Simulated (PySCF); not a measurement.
# C2H4BFO2: NMR shifts at several levels of theory, part 2 of 2

PySCF 2.14.0. Atoms count from 0. The steps go on from the part before.

## Step 9: Nuclear shieldings: KT2/pcSseg-2

What the job is given:

```
{"job": {"kind": "nmr", "xc": "KT2", "basis": "pcSseg-2", "pop": false}, "charge": 0, "multiplicity": 1}
F     -1.643041     2.321390     0.498540
B     -0.957752     1.220101     0.279027
O     -1.550165     0.041747    -0.052275
C     -0.525107    -0.933263    -0.121977
C      0.792729    -0.132589    -0.021743
O      0.398314     1.170765     0.367886
H     -0.608890    -1.495200    -1.064469
H     -0.644893    -1.645426     0.711225
H      1.321018    -0.077930    -0.988152
H      1.488185    -0.549424     0.722368
```

With the program's defaults for keys left out, this is: GIAO KT2/pcSseg-2 NMR shielding, non-relativistic, gas phase.

Standard output:

```text
coarse grid: 9000 points
cycle   1  E = -359.1339448385  dE =  9.405e-01  |g| = 1.109e+00  |ddm| = 2.139e+00
cycle   2  E = -358.6199208977  dE =  5.140e-01  |g| = 2.000e+00  |ddm| = 2.094e+00
cycle   3  E = -359.3347692728  dE = -7.148e-01  |g| = 1.351e-01  |ddm| = 1.656e+00
cycle   4  E = -359.3372924049  dE = -2.523e-03  |g| = 8.897e-02  |ddm| = 1.156e-01
cycle   5  E = -359.3386778794  dE = -1.385e-03  |g| = 2.113e-02  |ddm| = 4.647e-02
cycle   6  E = -359.3387362357  dE = -5.836e-05  |g| = 7.662e-03  |ddm| = 1.229e-02
cycle   7  E = -359.3387484900  dE = -1.225e-05  |g| = 1.406e-03  |ddm| = 5.102e-03
cycle   8  E = -359.3387488461  dE = -3.560e-07  |g| = 1.518e-04  |ddm| = 9.359e-04
final grid: 89136 points
cycle   9  E = -359.3555968577  dE = -5.011e-04  |g| = 2.561e-02  |ddm| = 1.350e-01
cycle  10  E = -359.3553488483  dE =  2.480e-04  |g| = 4.738e-02  |ddm| = 2.867e-02
cycle  11  E = -359.3556913746  dE = -3.425e-04  |g| = 2.295e-03  |ddm| = 1.921e-02
cycle  12  E = -359.3556919791  dE = -6.046e-07  |g| = 1.415e-03  |ddm| = 1.814e-03
cycle  13  E = -359.3556923189  dE = -3.397e-07  |g| = 2.611e-04  |ddm| = 7.589e-04
cycle  14  E = -359.3556923340  dE = -1.513e-08  |g| = 4.434e-05  |ddm| = 2.824e-04
cycle  15  E = -359.3556923343  dE = -3.586e-10  |g| = 1.526e-05  |ddm| = 3.452e-05
converged SCF energy = -359.3556923343

GIAO shielding tensors (ppm)
atom      isotropic    diamagn.    paramagn.     s11        s22        s33       span
  0 F      331.698     464.225    -132.527    217.826    352.200    425.068    207.242
  1 B       79.920     199.116    -119.196     65.977     86.759     87.025     21.048
  2 O      231.213     385.183    -153.970    120.927    264.351    308.361    187.434
  3 C      112.370     241.193    -128.824     77.297     98.705    161.107     83.811
  4 C      112.364     241.409    -129.045     77.322     98.685    161.084     83.762
  5 O      231.243     386.147    -154.904    120.995    264.376    308.356    187.361
  6 H       26.863      29.001      -2.139     23.775     25.439     31.374      7.599
  7 H       26.866      29.190      -2.324     22.871     25.601     32.126      9.255
  8 H       26.865      29.575      -2.710     22.870     25.600     32.125      9.255
  9 H       26.862      29.230      -2.368     23.777     25.437     31.372      7.595
```

Run time: 69 s. Hardware: 1 thread of Arm Neoverse N1, shared host; peak memory 0.82 GiB.

Key values: δ C3 69.9, F0 -195.4, B1 18.4, O2 93.1, H6 4.31 ppm (means over like atoms).

## Step 10: Nuclear shieldings: KT3/pcSseg-2

The job, as its differences from that of step 9:

```diff
@@ -1,2 +1,2 @@
-{"job": {"kind": "nmr", "xc": "KT2", "basis": "pcSseg-2", "pop": false}, "charge": 0, "multiplicity": 1}
+{"job": {"kind": "nmr", "xc": "KT3", "basis": "pcSseg-2", "pop": false}, "charge": 0, "multiplicity": 1}
 F     -1.643041     2.321390     0.498540
```

Method: GIAO KT3/pcSseg-2 NMR shielding, non-relativistic, gas phase.

Standard output:

```text
coarse grid: 9000 points
cycle   1  E = -358.6923591127  dE =  9.183e-01  |g| = 1.105e+00  |ddm| = 2.090e+00
cycle   2  E = -358.1925077789  dE =  4.999e-01  |g| = 1.970e+00  |ddm| = 2.203e+00
cycle   3  E = -358.8927591656  dE = -7.003e-01  |g| = 1.349e-01  |ddm| = 1.775e+00
cycle   4  E = -358.8952158678  dE = -2.457e-03  |g| = 9.020e-02  |ddm| = 1.185e-01
cycle   5  E = -358.8966632212  dE = -1.447e-03  |g| = 2.038e-02  |ddm| = 4.624e-02
cycle   6  E = -358.8967183228  dE = -5.510e-05  |g| = 7.439e-03  |ddm| = 1.256e-02
cycle   7  E = -358.8967297955  dE = -1.147e-05  |g| = 1.381e-03  |ddm| = 5.041e-03
cycle   8  E = -358.8967301519  dE = -3.564e-07  |g| = 1.564e-04  |ddm| = 9.074e-04
final grid: 89136 points
cycle   9  E = -358.9102285789  dE = -4.640e-04  |g| = 2.893e-02  |ddm| = 1.102e-01
cycle  10  E = -358.9098733339  dE =  3.552e-04  |g| = 5.513e-02  |ddm| = 3.282e-02
cycle  11  E = -358.9103500797  dE = -4.767e-04  |g| = 2.073e-03  |ddm| = 2.315e-02
cycle  12  E = -358.9103506101  dE = -5.305e-07  |g| = 1.346e-03  |ddm| = 1.844e-03
cycle  13  E = -358.9103509036  dE = -2.935e-07  |g| = 1.384e-04  |ddm| = 6.196e-04
cycle  14  E = -358.9103509073  dE = -3.709e-09  |g| = 5.092e-05  |ddm| = 1.322e-04
cycle  15  E = -358.9103509078  dE = -5.323e-10  |g| = 1.330e-05  |ddm| = 3.692e-05
converged SCF energy = -358.9103509078

GIAO shielding tensors (ppm)
atom      isotropic    diamagn.    paramagn.     s11        s22        s33       span
  0 F      335.820     466.767    -130.948    225.223    358.281    423.954    198.731
  1 B       80.425     198.264    -117.839     66.689     87.077     87.508     20.819
  2 O      231.969     388.015    -156.046    127.290    262.680    305.937    178.647
  3 C      111.550     241.777    -130.227     77.371     98.332    158.947     81.576
  4 C      111.545     242.047    -130.502     77.397     98.312    158.927     81.529
  5 O      231.997     388.923    -156.926    127.349    262.707    305.935    178.586
  6 H       27.086      29.249      -2.163     24.025     25.660     31.574      7.549
  7 H       27.084      29.459      -2.375     23.145     25.820     32.285      9.140
  8 H       27.083      29.935      -2.852     23.145     25.819     32.284      9.140
  9 H       27.085      29.519      -2.434     24.027     25.658     31.571      7.544
```

Run time: 68 s. Hardware: 1 thread of Arm Neoverse N1, shared host; peak memory 0.82 GiB.

In short: δ C3 69.8, F0 -188.9, B1 18.2, O2 91.8, H6 4.27 ppm (means over like atoms).

## Step 11: Nuclear shieldings: B97-D/pcSseg-2

The job, as its differences from that of step 10:

```diff
@@ -1,2 +1,2 @@
-{"job": {"kind": "nmr", "xc": "KT3", "basis": "pcSseg-2", "pop": false}, "charge": 0, "multiplicity": 1}
+{"job": {"kind": "nmr", "xc": "B97-D", "basis": "pcSseg-2", "pop": false}, "charge": 0, "multiplicity": 1}
 F     -1.643041     2.321390     0.498540
```

Level: GIAO B97-D/pcSseg-2 NMR shielding, non-relativistic, gas phase.

Standard output:

```text
coarse grid: 9000 points
cycle   1  E = -353.6365317709  dE =  8.873e-01  |g| = 1.082e+00  |ddm| = 2.158e+00
cycle   2  E = -353.1468662599  dE =  4.897e-01  |g| = 1.964e+00  |ddm| = 2.088e+00
cycle   3  E = -353.8256331687  dE = -6.788e-01  |g| = 1.459e-01  |ddm| = 1.666e+00
cycle   4  E = -353.8285910251  dE = -2.958e-03  |g| = 9.183e-02  |ddm| = 1.103e-01
cycle   5  E = -353.8299381067  dE = -1.347e-03  |g| = 2.010e-02  |ddm| = 4.117e-02
cycle   6  E = -353.8299906502  dE = -5.254e-05  |g| = 7.499e-03  |ddm| = 1.242e-02
cycle   7  E = -353.8300025464  dE = -1.190e-05  |g| = 1.356e-03  |ddm| = 4.919e-03
cycle   8  E = -353.8300028875  dE = -3.411e-07  |g| = 1.653e-04  |ddm| = 8.787e-04
final grid: 89136 points
cycle   9  E = -353.8276859104  dE = -2.397e-04  |g| = 1.834e-02  |ddm| = 6.561e-02
cycle  10  E = -353.8275749458  dE =  1.110e-04  |g| = 3.287e-02  |ddm| = 1.745e-02
cycle  11  E = -353.8277303059  dE = -1.554e-04  |g| = 1.564e-03  |ddm| = 1.204e-02
cycle  12  E = -353.8277305933  dE = -2.874e-07  |g| = 8.917e-04  |ddm| = 1.267e-03
cycle  13  E = -353.8277307282  dE = -1.349e-07  |g| = 1.264e-04  |ddm| = 4.675e-04
cycle  14  E = -353.8277307309  dE = -2.783e-09  |g| = 4.229e-05  |ddm| = 1.135e-04
cycle  15  E = -353.8277307312  dE = -2.726e-10  |g| = 2.003e-05  |ddm| = 3.172e-05
converged SCF energy = -353.8277307312

GIAO shielding tensors (ppm)
atom      isotropic    diamagn.    paramagn.     s11        s22        s33       span
  0 F      335.514     466.150    -130.635    224.942    354.493    427.108    202.166
  1 B       77.437     197.718    -120.282     63.744     84.272     84.294     20.550
  2 O      232.184     389.576    -157.392    125.603    263.734    307.217    181.613
  3 C      107.809     242.365    -134.557     72.130     94.593    156.702     84.572
  4 C      107.801     242.569    -134.769     72.152     94.571    156.680     84.528
  5 O      232.196     390.293    -158.097    125.639    263.729    307.219    181.579
  6 H       27.085      29.432      -2.347     24.041     25.741     31.472      7.431
  7 H       27.068      29.609      -2.541     23.161     25.889     32.153      8.992
  8 H       27.067      30.005      -2.938     23.160     25.888     32.151      8.991
  9 H       27.084      29.661      -2.576     24.044     25.739     31.470      7.426
```

It took 68 s on 1 thread of Arm Neoverse N1, shared host; peak memory 0.82 GiB.

In short: δ C3 71.2, F0 -181.3, B1 18.9, O2 93.0, H6 4.32 ppm (means over like atoms).

## Step 12: NMR shieldings: B3LYP/pcSseg-2

The job, as its differences from that of step 11:

```diff
@@ -1,2 +1,2 @@
-{"job": {"kind": "nmr", "xc": "B97-D", "basis": "pcSseg-2", "pop": false}, "charge": 0, "multiplicity": 1}
+{"job": {"kind": "nmr", "xc": "B3LYP", "basis": "pcSseg-2", "pop": false}, "charge": 0, "multiplicity": 1}
 F     -1.643041     2.321390     0.498540
```

Level: GIAO B3LYP/pcSseg-2 NMR shielding, non-relativistic, gas phase.

Standard output:

```text
coarse grid: 9000 points
cycle   1  E = -353.9133447524  dE =  9.689e-01  |g| = 9.665e-01  |ddm| = 2.126e+00
cycle   2  E = -353.6986560120  dE =  2.147e-01  |g| = 1.484e+00  |ddm| = 1.281e+00
cycle   3  E = -354.0633890128  dE = -3.647e-01  |g| = 8.690e-02  |ddm| = 8.614e-01
cycle   4  E = -354.0643559433  dE = -9.669e-04  |g| = 5.272e-02  |ddm| = 5.499e-02
cycle   5  E = -354.0647775168  dE = -4.216e-04  |g| = 1.081e-02  |ddm| = 2.375e-02
cycle   6  E = -354.0647925065  dE = -1.499e-05  |g| = 3.231e-03  |ddm| = 5.437e-03
cycle   7  E = -354.0647946989  dE = -2.192e-06  |g| = 3.117e-04  |ddm| = 1.944e-03
final grid: 89136 points
cycle   8  E = -354.0629430317  dE = -1.295e-04  |g| = 4.853e-03  |ddm| = 4.313e-02
cycle   9  E = -354.0629409345  dE =  2.097e-06  |g| = 5.677e-03  |ddm| = 5.732e-03
cycle  10  E = -354.0629478155  dE = -6.881e-06  |g| = 7.039e-04  |ddm| = 3.319e-03
cycle  11  E = -354.0629478617  dE = -4.621e-08  |g| = 4.542e-04  |ddm| = 5.243e-04
cycle  12  E = -354.0629478969  dE = -3.518e-08  |g| = 5.687e-05  |ddm| = 2.326e-04
cycle  13  E = -354.0629478974  dE = -5.159e-10  |g| = 1.031e-05  |ddm| = 2.981e-05
converged SCF energy = -354.0629478974

GIAO shielding tensors (ppm)
atom      isotropic    diamagn.    paramagn.     s11        s22        s33       span
  0 F      336.065     465.818    -129.753    223.300    357.456    427.439    204.139
  1 B       75.868     196.254    -120.386     63.889     80.727     82.987     19.098
  2 O      234.547     388.425    -153.878    123.298    268.217    312.126    188.828
  3 C      108.696     239.102    -130.406     72.832     95.531    157.726     84.893
  4 C      108.690     239.294    -130.604     72.859     95.509    157.703     84.843
  5 O      234.575     389.130    -154.555    123.362    268.242    312.121    188.759
  6 H       27.133      29.332      -2.198     24.025     25.741     31.635      7.610
  7 H       27.118      29.486      -2.368     23.180     25.911     32.264      9.084
  8 H       27.118      29.784      -2.666     23.180     25.911     32.263      9.083
  9 H       27.133      29.505      -2.372     24.027     25.739     31.632      7.606
```

Run time: 54 s. Hardware: 1 thread of Arm Neoverse N1, shared host; peak memory 1 GiB.

In short: δ C3 70.5, F0 -166.3, B1 20.5, O2 91.3, H6 4.26 ppm (means over like atoms).

## Step 13: Run by run: NMR shifts

Shifts (ppm), means over like atoms, with basis size and wall time:

| run | C3 | H6 | F0 | B1 | O2 | functions | time |
| --- | --- | --- | --- | --- | --- | --- | --- |
| HF/pcSseg-2 | 61.5 | 3.92 | -118.9 | 21.0 | 53.7 | 272 | 29 s |
| LDA/pcSseg-2 | 72.9 | 4.46 | -183.8 | 20.1 | 109.2 | 272 | 55 s |
| PBE/pcSseg-2 | 72.0 | 4.36 | -183.8 | 19.4 | 102.1 | 272 | 71 s |
| BLYP/pcSseg-2 | 73.0 | 4.38 | -184.7 | 19.7 | 101.7 | 272 | 68 s |
| BP86/pcSseg-2 | 71.9 | 4.34 | -183.8 | 19.4 | 99.4 | 272 | 68 s |
| OPBE/pcSseg-2 | 70.0 | 4.26 | -177.3 | 18.5 | 97.1 | 272 | 71 s |
| KT2/pcSseg-2 | 69.9 | 4.31 | -195.4 | 18.4 | 93.1 | 272 | 69 s |
| KT3/pcSseg-2 | 69.8 | 4.27 | -188.9 | 18.2 | 91.8 | 272 | 68 s |
| B97-D/pcSseg-2 | 71.2 | 4.32 | -181.3 | 18.9 | 93.0 | 272 | 68 s |
| B3LYP/pcSseg-2 | 70.5 | 4.26 | -166.3 | 20.5 | 91.3 | 272 | 54 s |

## Step 14: Summary of results

This closing draws on all 2 parts.

| quantity | value |
| --- | --- |
| point group | C2 |
| rotational constants (main isotopes) | 7.75, 3.44, 2.46 GHz |
| ¹³C shifts against TMS (HF/pcSseg-2, means over atoms taken as alike) | 61.5 ppm |
| ¹H shifts against TMS (HF/pcSseg-2, means over atoms taken as alike) | 3.92 ppm |
| ¹⁹F shifts against CFCl3 (HF/pcSseg-2) | -118.9 ppm |
| ¹¹B shifts against BF3·OEt2 (HF/pcSseg-2) | 21.0 ppm |
| ¹⁷O shifts against H2O (HF/pcSseg-2, means over atoms taken as alike) | 53.7 ppm |
| range of the shift of F0 | -195.4 to -118.9 ppm |

What this shows: Single values in the summary come from the first run of each kind that ended normally (HF/pcSseg-2), which need not be the best level. Over 8 steps the energy fell by 0.096 eV; of the close pairs, O2–C3 changed most, 1.453 to 1.416 Å. In ppm, F0 moves most: its shift spreads over 76.4 ppm, from -195.4 (KT2/pcSseg-2) to -118.9 (HF/pcSseg-2).
